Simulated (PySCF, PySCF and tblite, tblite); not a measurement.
# C6H11F3: conformers and averaged spectra, part 2 of 3

PySCF and tblite. Atoms count from 0.

## (4) Shieldings, conformer 1: B97-2/pcSseg-1 in acetonitrile

What the job is given:

```
{"job": {"xc": "B97-2", "basis": "pcSseg-1", "solvent": "acetonitrile", "kind": "nmr", "pop": true}, "charge": 0, "multiplicity": 1}
C      1.665594    -1.102096    -0.217848
C      1.079283     0.249790     0.181652
C      1.933081     1.379715    -0.390478
C     -0.364994     0.408670    -0.305734
C     -1.330017    -0.585848     0.341612
C     -2.756467    -0.297876    -0.072889
F     -3.167084     0.925756     0.295470
F     -3.625658    -1.166831     0.472542
F     -2.932842    -0.372668    -1.401346
H      2.714167    -1.152195     0.065060
H      1.147588    -1.920956     0.274147
H      1.595942    -1.242055    -1.294305
H      1.087459     0.327061     1.274549
H      1.538838     2.349298    -0.095917
H      1.946744     1.330324    -1.476899
H      2.956145     1.303002    -0.031040
H     -0.704605     1.421155    -0.075487
H     -0.395630     0.284507    -1.390357
H     -1.284147    -0.518099     1.430267
H     -1.108546    -1.609978     0.039357
```

Output:

```text
coarse grid: 16600 points
cycle   1  E = -534.3774972023  dE =  1.015e+00  |g| = 9.590e-01  |ddm| = 3.749e+00
cycle   2  E = -534.2368674751  dE =  1.406e-01  |g| = 1.375e+00  |ddm| = 1.207e+00
cycle   3  E = -534.5405411631  dE = -3.037e-01  |g| = 7.386e-02  |ddm| = 7.021e-01
cycle   4  E = -534.5414908423  dE = -9.497e-04  |g| = 3.718e-02  |ddm| = 7.575e-02
cycle   5  E = -534.5417969294  dE = -3.061e-04  |g| = 4.096e-03  |ddm| = 2.833e-02
cycle   6  E = -534.5418002571  dE = -3.328e-06  |g| = 1.397e-03  |ddm| = 4.547e-03
final grid: 161152 points
cycle   7  E = -534.6003576369  dE = -1.046e-04  |g| = 1.110e-02  |ddm| = 3.634e-02
cycle   8  E = -534.6003455875  dE =  1.205e-05  |g| = 1.425e-02  |ddm| = 1.262e-02
cycle   9  E = -534.6003744423  dE = -2.885e-05  |g| = 8.668e-04  |ddm| = 7.190e-03
cycle  10  E = -534.6003745912  dE = -1.490e-07  |g| = 1.807e-04  |ddm| = 7.139e-04
cycle  11  E = -534.6003745980  dE = -6.715e-09  |g| = 6.257e-05  |ddm| = 1.907e-04
cycle  12  E = -534.6003745989  dE = -9.088e-10  |g| = 8.769e-06  |ddm| = 5.579e-05
converged SCF energy = -534.6003745989

GIAO shielding tensors (ppm)
atom      isotropic    diamagn.    paramagn.     s11        s22        s33       span
  0 C      164.442     248.955     -84.513    149.575    157.590    186.161     36.586
  1 C      154.100     245.729     -91.629    147.073    153.649    161.579     14.505
  2 C      160.439     247.311     -86.872    140.636    153.190    187.490     46.854
  3 C      151.530     252.341    -100.812    136.380    145.577    172.633     36.253
  4 C      149.352     250.437    -101.085    130.145    147.261    170.649     40.504
  5 C       50.006     246.745    -196.739     42.761     46.105     61.152     18.390
  6 F      266.160     474.623    -208.463    175.766    272.438    350.277    174.511
  7 F      255.593     469.578    -213.985    165.086    252.824    348.869    183.782
  8 F      265.915     475.055    -209.140    176.298    272.832    348.613    172.315
  9 H       30.770      30.410       0.360     26.354     28.362     37.593     11.238
 10 H       30.485      31.817      -1.332     25.232     30.022     36.202     10.970
 11 H       31.303      31.692      -0.389     28.090     29.234     36.587      8.497
 12 H       30.342      33.398      -3.056     26.973     28.879     35.176      8.203
 13 H       30.641      30.535       0.106     26.087     28.689     37.148     11.061
 14 H       30.979      30.729       0.250     27.722     29.113     36.101      8.379
 15 H       30.642      29.585       1.057     26.208     28.079     37.639     11.431
 16 H       30.091      34.457      -4.366     24.054     31.958     34.260     10.206
 17 H       30.594      34.495      -3.901     26.048     32.151     33.583      7.535
 18 H       29.696      31.395      -1.698     25.012     30.294     33.784      8.771
 19 H       29.308      31.642      -2.334     24.061     31.211     32.653      8.592
```

It took 40 s on 1 thread of AMD EPYC 7B13, shared host; peak memory 1.2 GiB.

In short: HOMO -8.80 eV, LUMO 1.69 eV; dipole 2.98 D.

The fields below are evaluated on a grid from the run's orbitals.

Frontier orbitals at B97-2/pcSseg-1, with the share of their density that lies nearest to each atom:

| orbital | energy (eV) | lies on |
| --- | --- | --- |
| HOMO | -8.80 | C1, C3 about 18 % each; H12 11 %; H15 8 % |
| LUMO | 1.69 | H9, H12 about 11 % each; 4 H atoms about 8 % each; H11, H18, H19 about 6 % each |

ELF in a plane through or near 13 of the atoms.

Values, 10 rows by 14 columns:
```
0.00 0.00 0.00 0.00 0.00 0.00 0.00 0.00 0.00 0.00 0.00 0.00 0.00 0.00
0.00 0.00 0.00 0.00 0.00 0.01 0.00 0.00 0.00 0.00 0.00 0.00 0.00 0.00
0.00 0.00 0.00 0.02 0.79 0.98 0.02 0.52 0.08 0.08 0.20 0.03 0.00 0.00
0.00 0.00 0.02 0.46 0.63 0.93 0.03 1.00 0.81 0.70 0.74 0.51 0.00 0.00
0.00 0.00 0.26 0.99 0.79 0.84 0.53 0.42 0.41 0.30 0.80 0.04 0.01 0.00
0.00 0.00 0.01 0.40 0.07 0.61 0.45 0.60 0.34 0.94 0.65 0.85 0.40 0.00
0.00 0.00 0.00 0.54 0.99 0.21 0.62 0.06 0.98 0.50 0.37 0.78 0.15 0.00
0.00 0.00 0.00 0.71 0.99 0.60 1.00 0.08 0.83 0.40 0.00 0.03 0.00 0.00
0.00 0.00 0.00 0.00 0.02 0.08 0.74 0.02 0.00 0.00 0.00 0.00 0.00 0.00
0.00 0.00 0.00 0.00 0.00 0.00 0.00 0.00 0.00 0.00 0.00 0.00 0.00 0.00
```
The map spans 12.8 Å across and 9.5 Å up, centred on the molecule. Atoms in the plane (x, y in Å): C1 (-1.1, 0.0), C2 (-2.2, 1.0), C3 (0.3, 0.5), C4 (1.4, -0.4), C5 (2.8, 0.2), F6 (3.0, 1.4), F7 (3.8, -0.6), H9 (-2.5, -1.6), H10 (-0.8, -2.1), H13 (-1.9, 2.0), H15 (-3.1, 0.7), H16 (0.5, 1.5), H19 (1.4, -1.4).

log10 of the density (e/Å³) in the same plane.

Ten even steps from ' ' (-4.0) to '@' (1.0):
```
                                                        
                                                        
              ....::::....                              
            ..::--==----::::::::......::::..            
          ..--==++**++++==--====----==++++==--..        
        ..::==++**####**==++++++++==++**##**==--        
      ..::==++**##%%##**++**%%##**++##@@@@%%**==..      
      ..--==**##%%@@%%****##%%%%**++##@@@@%%**==::      
      ..--++##%%%%@@%%######%%%%##**##%%%%##++==--..    
      ..--==**######%%%%%%%%%%%%%%##%%@@%%####**++--    
      ..::--++++++**%%@@%%####%%%%@@%%%%%%@@@@##++--    
        ..::==++**##%%%%##****##%%%%##**##@@@@##++--    
        ..::==**##%%%%%%##**++##%%%%**++**####**++--    
        ..::==**%%%%%%%%%%**++**####++==++**++++--..    
          ::==++****####%%##++==++++==--------::..      
          ..--==++++++******==------::::....            
            ..::----========::......                    
              ....::::::::::..                          
                                                        
                                                        
```
The map spans 12.8 Å across and 9.5 Å up, centred on the molecule. Atoms in the plane (x, y in Å): C1 (-1.1, 0.0), C2 (-2.2, 1.0), C3 (0.3, 0.5), C4 (1.4, -0.4), C5 (2.8, 0.2), F6 (3.0, 1.4), F7 (3.8, -0.6), H9 (-2.5, -1.6), H10 (-0.8, -2.1), H13 (-1.9, 2.0), H15 (-3.1, 0.7), H16 (0.5, 1.5), H19 (1.4, -1.4).

On the surface of density 0.002 e/bohr³ the electrostatic potential runs from -0.83 V near F7 to 1.16 V near H18.

## (5) Single-point energy, conformer 1: B3LYP/def2-SVP in acetonitrile

Changed since step 4:

```diff
@@ -1,2 +1,2 @@
-{"job": {"xc": "B97-2", "basis": "pcSseg-1", "solvent": "acetonitrile", "kind": "nmr", "pop": true}, "charge": 0, "multiplicity": 1}
+{"job": {"xc": "B3LYP", "basis": "def2-SVP", "solvent": "acetonitrile", "kind": "sp"}, "charge": 0, "multiplicity": 1}
 C      1.665594    -1.102096    -0.217848
```

Output:

```text
coarse grid: 16600 points
cycle   1  E = -534.1557391715  dE =  9.611e-01  |g| = 9.788e-01  |ddm| = 4.387e+00
cycle   2  E = -533.9811151467  dE =  1.746e-01  |g| = 1.431e+00  |ddm| = 1.901e+00
cycle   3  E = -534.3357427730  dE = -3.546e-01  |g| = 7.985e-02  |ddm| = 1.130e+00
cycle   4  E = -534.3368784135  dE = -1.136e-03  |g| = 3.966e-02  |ddm| = 1.083e-01
cycle   5  E = -534.3372507963  dE = -3.724e-04  |g| = 4.383e-03  |ddm| = 4.037e-02
cycle   6  E = -534.3372547981  dE = -4.002e-06  |g| = 1.493e-03  |ddm| = 6.648e-03
final grid: 161152 points
cycle   7  E = -534.4209583049  dE = -6.095e-05  |g| = 9.150e-03  |ddm| = 4.068e-02
cycle   8  E = -534.4209457891  dE =  1.252e-05  |g| = 1.203e-02  |ddm| = 2.103e-02
cycle   9  E = -534.4209770608  dE = -3.127e-05  |g| = 6.157e-04  |ddm| = 1.207e-02
cycle  10  E = -534.4209771250  dE = -6.421e-08  |g| = 2.201e-04  |ddm| = 7.017e-04
cycle  11  E = -534.4209771347  dE = -9.705e-09  |g| = 3.831e-05  |ddm| = 2.254e-04
cycle  12  E = -534.4209771349  dE = -2.722e-10  |g| = 1.509e-05  |ddm| = 4.911e-05
converged SCF energy = -534.4209771349
```

Wall time 12 s (1 thread of AMD EPYC 7B13, shared host); peak memory 0.82 GiB.

Key values: HOMO -8.74 eV, LUMO 1.62 eV; dipole 2.80 D.

## (6) Shieldings, conformer 2: B97-2/pcSseg-1 in acetonitrile

What the job is given:

```
{"job": {"xc": "B97-2", "basis": "pcSseg-1", "solvent": "acetonitrile", "kind": "nmr", "pop": false}, "charge": 0, "multiplicity": 1}
C     -1.735105    -0.990422     0.573313
C     -1.100034    -0.300298    -0.631861
C     -1.569752     1.149353    -0.731787
C      0.430914    -0.408852    -0.615296
C      1.092691     0.272732     0.583765
C      2.595974     0.118690     0.520509
F      3.128028     0.665064    -0.584126
F      2.987177    -1.165310     0.534176
F      3.206803     0.709209     1.563172
H     -1.524899    -0.447876     1.491682
H     -2.814598    -1.034135     0.451450
H     -1.362409    -2.006925     0.675385
H     -1.433189    -0.824787    -1.534475
H     -1.360155     1.694013     0.185441
H     -2.643216     1.182116    -0.900997
H     -1.078914     1.656701    -1.558944
H      0.708713    -1.465415    -0.613680
H      0.824780     0.037331    -1.531343
H      0.762980    -0.172424     1.522969
H      0.879062     1.341914     0.597610
```

Output:

```text
coarse grid: 16600 points
cycle   1  E = -534.3777468530  dE =  1.014e+00  |g| = 9.590e-01  |ddm| = 3.748e+00
cycle   2  E = -534.2370182297  dE =  1.407e-01  |g| = 1.375e+00  |ddm| = 1.202e+00
cycle   3  E = -534.5407238996  dE = -3.037e-01  |g| = 7.163e-02  |ddm| = 7.003e-01
cycle   4  E = -534.5415846880  dE = -8.608e-04  |g| = 3.748e-02  |ddm| = 7.341e-02
cycle   5  E = -534.5418936839  dE = -3.090e-04  |g| = 4.962e-03  |ddm| = 2.949e-02
cycle   6  E = -534.5418988882  dE = -5.204e-06  |g| = 1.286e-03  |ddm| = 5.628e-03
final grid: 161152 points
cycle   7  E = -534.5991662566  dE = -1.063e-04  |g| = 1.122e-02  |ddm| = 3.816e-02
cycle   8  E = -534.5991544365  dE =  1.182e-05  |g| = 1.434e-02  |ddm| = 1.263e-02
cycle   9  E = -534.5991832292  dE = -2.879e-05  |g| = 9.119e-04  |ddm| = 7.169e-03
cycle  10  E = -534.5991833936  dE = -1.645e-07  |g| = 1.754e-04  |ddm| = 7.276e-04
cycle  11  E = -534.5991833999  dE = -6.292e-09  |g| = 5.981e-05  |ddm| = 1.897e-04
cycle  12  E = -534.5991834008  dE = -8.154e-10  |g| = 8.443e-06  |ddm| = 5.294e-05
converged SCF energy = -534.5991834008

GIAO shielding tensors (ppm)
atom      isotropic    diamagn.    paramagn.     s11        s22        s33       span
  0 C      164.883     248.609     -83.725    147.583    159.461    187.606     40.023
  1 C      156.419     245.635     -89.216    150.971    157.078    161.207     10.236
  2 C      164.897     248.615     -83.719    147.627    159.459    187.606     39.979
  3 C      153.163     251.116     -97.953    143.414    144.759    171.315     27.901
  4 C      155.387     251.505     -96.118    140.832    149.936    175.393     34.561
  5 C       49.352     246.580    -197.228     41.292     45.194     61.569     20.277
  6 F      266.074     474.243    -208.169    175.694    273.307    349.219    173.525
  7 F      266.062     474.244    -208.182    175.676    273.302    349.208    173.532
  8 F      254.508     470.591    -216.083    163.238    252.218    348.070    184.832
  9 H       30.906      31.759      -0.852     27.040     30.469     35.209      8.169
 10 H       30.660      29.842       0.818     26.263     28.146     37.571     11.307
 11 H       30.841      31.085      -0.244     26.351     28.712     37.460     11.109
 12 H       29.810      32.140      -2.330     26.124     27.328     35.977      9.853
 13 H       30.909      31.760      -0.852     27.044     30.469     35.214      8.170
 14 H       30.660      29.842       0.817     26.264     28.145     37.571     11.307
 15 H       30.842      31.088      -0.246     26.352     28.713     37.461     11.109
 16 H       30.070      33.490      -3.421     24.801     30.806     34.602      9.801
 17 H       30.071      33.494      -3.423     24.801     30.811     34.603      9.802
 18 H       29.558      32.074      -2.516     24.054     31.376     33.245      9.191
 19 H       29.562      32.080      -2.518     24.054     31.384     33.247      9.194
```

It took 29 s on 1 thread of AMD EPYC 7B13, shared host; peak memory 1.2 GiB.

In short: HOMO -8.73 eV, LUMO 1.63 eV; dipole 3.03 D.

## (7) Single-point energy, conformer 2: B3LYP/def2-SVP in acetonitrile

Changed since step 6:

```diff
@@ -1,2 +1,2 @@
-{"job": {"xc": "B97-2", "basis": "pcSseg-1", "solvent": "acetonitrile", "kind": "nmr", "pop": false}, "charge": 0, "multiplicity": 1}
+{"job": {"xc": "B3LYP", "basis": "def2-SVP", "solvent": "acetonitrile", "kind": "sp"}, "charge": 0, "multiplicity": 1}
 C     -1.735105    -0.990422     0.573313
```

Output:

```text
coarse grid: 16600 points
cycle   1  E = -534.1556242589  dE =  9.609e-01  |g| = 9.793e-01  |ddm| = 4.388e+00
cycle   2  E = -533.9805947695  dE =  1.750e-01  |g| = 1.432e+00  |ddm| = 1.882e+00
cycle   3  E = -534.3357210349  dE = -3.551e-01  |g| = 7.746e-02  |ddm| = 1.117e+00
cycle   4  E = -534.3367537295  dE = -1.033e-03  |g| = 4.002e-02  |ddm| = 1.041e-01
cycle   5  E = -534.3371297402  dE = -3.760e-04  |g| = 5.351e-03  |ddm| = 4.153e-02
cycle   6  E = -534.3371361314  dE = -6.391e-06  |g| = 1.366e-03  |ddm| = 8.542e-03
final grid: 161152 points
cycle   7  E = -534.4197311600  dE = -6.197e-05  |g| = 8.760e-03  |ddm| = 4.066e-02
cycle   8  E = -534.4197193114  dE =  1.185e-05  |g| = 1.155e-02  |ddm| = 1.995e-02
cycle   9  E = -534.4197488308  dE = -2.952e-05  |g| = 5.905e-04  |ddm| = 1.147e-02
cycle  10  E = -534.4197488892  dE = -5.839e-08  |g| = 2.230e-04  |ddm| = 6.861e-04
cycle  11  E = -534.4197488988  dE = -9.642e-09  |g| = 3.976e-05  |ddm| = 2.335e-04
cycle  12  E = -534.4197488991  dE = -3.056e-10  |g| = 1.392e-05  |ddm| = 5.718e-05
converged SCF energy = -534.4197488991
```

Wall time 12 s (1 thread of AMD EPYC 7B13, shared host); peak memory 0.81 GiB.

In short: HOMO -8.67 eV, LUMO 1.56 eV; dipole 2.85 D.

## (8) Shieldings, conformer 3: B97-2/pcSseg-1 in acetonitrile

What the job is given:

```
{"job": {"xc": "B97-2", "basis": "pcSseg-1", "solvent": "acetonitrile", "kind": "nmr", "pop": false}, "charge": 0, "multiplicity": 1}
C     -0.965899     0.254923    -1.508636
C     -0.673864     0.574620    -0.044418
C     -1.950925     1.037051     0.655643
C     -0.110974    -0.640083     0.704935
C      1.193635    -1.211987     0.144185
C      2.353209    -0.238974     0.215374
F      2.302469     0.722881    -0.718774
F      3.530204    -0.866464     0.030998
F      2.443574     0.384997     1.399039
H     -1.485676     1.088791    -1.973526
H     -0.049840     0.085115    -2.067858
H     -1.597205    -0.628058    -1.587855
H      0.052125     1.391842    -0.001764
H     -1.755143     1.273429     1.698944
H     -2.709773     0.258204     0.615080
H     -2.346825     1.926864     0.172907
H      0.051992    -0.363372     1.748880
H     -0.855195    -1.439194     0.686215
H      1.082167    -1.511351    -0.898383
H      1.486798    -2.088556     0.725978
```

Output:

```text
coarse grid: 16600 points
cycle   1  E = -534.3770017099  dE =  1.016e+00  |g| = 9.563e-01  |ddm| = 3.734e+00
cycle   2  E = -534.2415239365  dE =  1.355e-01  |g| = 1.364e+00  |ddm| = 1.191e+00
cycle   3  E = -534.5390550155  dE = -2.975e-01  |g| = 7.567e-02  |ddm| = 6.883e-01
cycle   4  E = -534.5400587375  dE = -1.004e-03  |g| = 3.786e-02  |ddm| = 8.026e-02
cycle   5  E = -534.5403779004  dE = -3.192e-04  |g| = 4.273e-03  |ddm| = 3.002e-02
cycle   6  E = -534.5403814730  dE = -3.573e-06  |g| = 1.591e-03  |ddm| = 4.863e-03
final grid: 161152 points
cycle   7  E = -534.5980189885  dE = -1.031e-04  |g| = 1.092e-02  |ddm| = 3.672e-02
cycle   8  E = -534.5980075693  dE =  1.142e-05  |g| = 1.398e-02  |ddm| = 1.237e-02
cycle   9  E = -534.5980351305  dE = -2.756e-05  |g| = 8.305e-04  |ddm| = 7.027e-03
cycle  10  E = -534.5980352635  dE = -1.330e-07  |g| = 2.010e-04  |ddm| = 6.933e-04
cycle  11  E = -534.5980352720  dE = -8.454e-09  |g| = 6.897e-05  |ddm| = 2.253e-04
cycle  12  E = -534.5980352731  dE = -1.110e-09  |g| = 8.768e-06  |ddm| = 6.197e-05
cycle  13  E = -534.5980352731  dE = -1.887e-11  |g| = 1.920e-06  |ddm| = 8.421e-06
converged SCF energy = -534.5980352731

GIAO shielding tensors (ppm)
atom      isotropic    diamagn.    paramagn.     s11        s22        s33       span
  0 C      165.293     249.299     -84.006    151.048    158.599    186.233     35.185
  1 C      157.049     247.047     -89.997    153.019    155.746    162.384      9.365
  2 C      160.501     247.468     -86.967    141.564    152.208    187.731     46.167
  3 C      151.265     250.401     -99.136    138.015    144.507    171.275     33.260
  4 C      151.944     250.906     -98.962    133.969    149.067    172.797     38.827
  5 C       50.340     243.883    -193.542     43.869     46.677     60.475     16.606
  6 F      255.583     478.007    -222.424    165.756    258.085    342.909    177.153
  7 F      249.308     469.350    -220.042    160.009    240.264    347.651    187.642
  8 F      266.603     476.063    -209.460    172.997    281.324    345.488    172.491
  9 H       30.795      30.970      -0.174     26.542     28.340     37.504     10.962
 10 H       30.308      32.275      -1.966     24.956     30.422     35.547     10.590
 11 H       31.344      31.767      -0.423     28.141     28.746     37.146      9.005
 12 H       30.100      34.355      -4.256     25.733     29.978     34.588      8.856
 13 H       30.704      30.578       0.126     26.045     28.760     37.307     11.262
 14 H       31.050      30.665       0.385     27.749     28.844     36.558      8.808
 15 H       30.655      29.996       0.659     26.273     28.040     37.650     11.377
 16 H       29.892      33.409      -3.516     24.981     30.306     34.391      9.410
 17 H       30.633      33.131      -2.497     26.002     30.175     35.724      9.722
 18 H       29.225      31.320      -2.094     25.587     29.313     32.776      7.188
 19 H       29.396      28.855       0.540     24.136     28.692     35.359     11.223
```

Run time: 31 s. Hardware: 1 thread of AMD EPYC 7B13, shared host; peak memory 1.2 GiB.

Key values: HOMO -8.72 eV, LUMO 1.68 eV; dipole 2.76 D.

(Part 2 of 3 ends here.)
